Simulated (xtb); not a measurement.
**GFN2-xTB run of triplet C2H7AlSi**

We compute energy and forces of triplet C2H7AlSi. 

The results are computed with xtb 6.7.1.

11 further runs of the same task are left out: 11 set aside as unsound or not needed.

### 1 The structure to begin with

C2H7AlSi: 11 atoms, total charge 0, spin state triplet. SMILES of the parent species: `[AlH2]/[CH]=C/[SiH3]`. The shape comes from GFN2-xTB, which is rough for such elements, and wasn't checked as a minimum. That shape belongs to the parent species and isn't relaxed for this state.

Bond lengths: Al1–C2 1.978 Å, C2–C3 1.344 Å, C3–Si4 1.884 Å, Al1–H5 1.554 Å, Al1–H6 1.553 Å, C2–H7 1.090 Å, C3–H8 1.095 Å, Si4–H9 1.466 Å, Si4–H10 1.465 Å, Si4–H11 1.466 Å. Some angles: Al1–C2–C3 109.4°, C2–C3–Si4 127.1°, Al1–C2–H7 132.9°, C3–C2–H7 117.7°, C2–Al1–H5 128.5°, C2–Al1–H6 115.8°, C2–C3–H8 116.6°, Si4–C3–H8 116.3°, C3–Si4–H9 108.9°, C3–Si4–H10 109.0°.

### 2 Energy and gradient at GFN2-xTB

File .CHRG:

```
0
```

File .UHF:

```
2
```

File in.coord:

```
$coord angs
     1.3247200     1.3682100     1.6146500  Al
     0.6856300     0.7281200    -0.1442900  C
    -0.2269900    -0.2417800     0.0381600  C
    -1.1550400    -1.1944400    -1.2967300  Si
     2.3728600     2.4748500     1.9182400  H
     0.6971500     0.6751100     2.8548600  H
     0.9310800     1.0076000    -1.1684400  H
    -0.4585800    -0.5083500     1.0751100  H
    -2.5936700    -0.9733100    -1.1230100  H
    -0.7250400    -0.7143500    -2.6121700  H
    -0.8521200    -2.6216600    -1.1563900  H
$end
```

On the command line:

```console
$ xtb --grad -- in.coord > xtb.out
```

The log of the run:

```text
* xtb version 6.7.1
[...]
          :  # basis functions                  35          :
[...]
          :  # electrons                        22          :
[...]
          :  Hamiltonian                  GFN2-xTB          :
[...]
          :  net charge                          0          :
          :  unpaired electrons                  2          :
[...]
   *** convergence criteria satisfied after 15 iterations ***
[...]
         ::                     SUMMARY                     ::
         :::::::::::::::::::::::::::::::::::::::::::::::::::::
         :: total energy             -10.469713116002 Eh    ::
         :: gradient norm              0.062177599049 Eh/a0 ::
         :: HOMO-LUMO gap              0.915103056248 eV    ::
         ::.................................................::
         :: SCC energy               -10.611041899528 Eh    ::
         :: -> isotropic ES            0.035681023980 Eh    ::
         :: -> anisotropic ES          0.006237818498 Eh    ::
         :: -> anisotropic XC         -0.000169105015 Eh    ::
         :: -> dispersion             -0.006466078595 Eh    ::
         :: repulsion energy           0.141328783526 Eh    ::
         :: add. restraining           0.000000000000 Eh    ::
         :: total charge               0.000000000000 e     ::
         :::::::::::::::::::::::::::::::::::::::::::::::::::::
[...]
        12        1.0000           -0.2423866              -6.5957 (HOMO)
        13                         -0.2087571              -5.6806 (LUMO)
[...]
     #   Z          covCN         q      C6AA      α(0)
     1  13 Al       2.739     0.335    94.307    19.803
     2   6 C        2.753    -0.143    31.645     9.212
     3   6 C        2.922    -0.155    32.016     9.279
     4  14 Si       3.640     0.431    99.333    19.114
     5   1 H        0.880    -0.139     7.179     4.195
     6   1 H        0.880    -0.146     7.512     4.291
     7   1 H        0.925     0.066     2.129     2.282
     8   1 H        0.924     0.050     2.317     2.381
     9   1 H        0.918    -0.096     5.428     3.644
    10   1 H        0.918    -0.107     5.800     3.767
    11   1 H        0.918    -0.096     5.427     3.644
[...]
molecular dipole:
                 x           y           z       tot (Debye)
 q only:       -0.192      -0.195      -0.402
   full:       -0.170      -0.174      -0.304       0.989
molecular quadrupole (traceless):
[...]
          | TOTAL ENERGY              -10.469713116002 Eh   |
          | GRADIENT NORM               0.062177599049 Eh/α |
          | HOMO-LUMO GAP               0.915103056248 eV   |
           -------------------------------------------------
[...]
```

Standard error:

```text
normal termination of xtb
```

Wall time 0.033 s (1 thread of Intel Xeon Platinum 8488C (Sapphire Rapids), shared host).

### 3 Summary of results

At GFN2-xTB:

```
                      quantity          value
                  total energy   -10.46971 Eh
                 dipole moment         0.99 D
   HOMO energy (partly filled)       -6.60 eV
                   LUMO energy       -5.68 eV
             dispersion energy  -16.98 kJ/mol
      largest force on an atom     2.209 eV/Å
mean polarisability (D4 model)     81.6 bohr³
```

What this shows: Mulliken charges run from -0.16 on C3 to +0.43 on Si4.
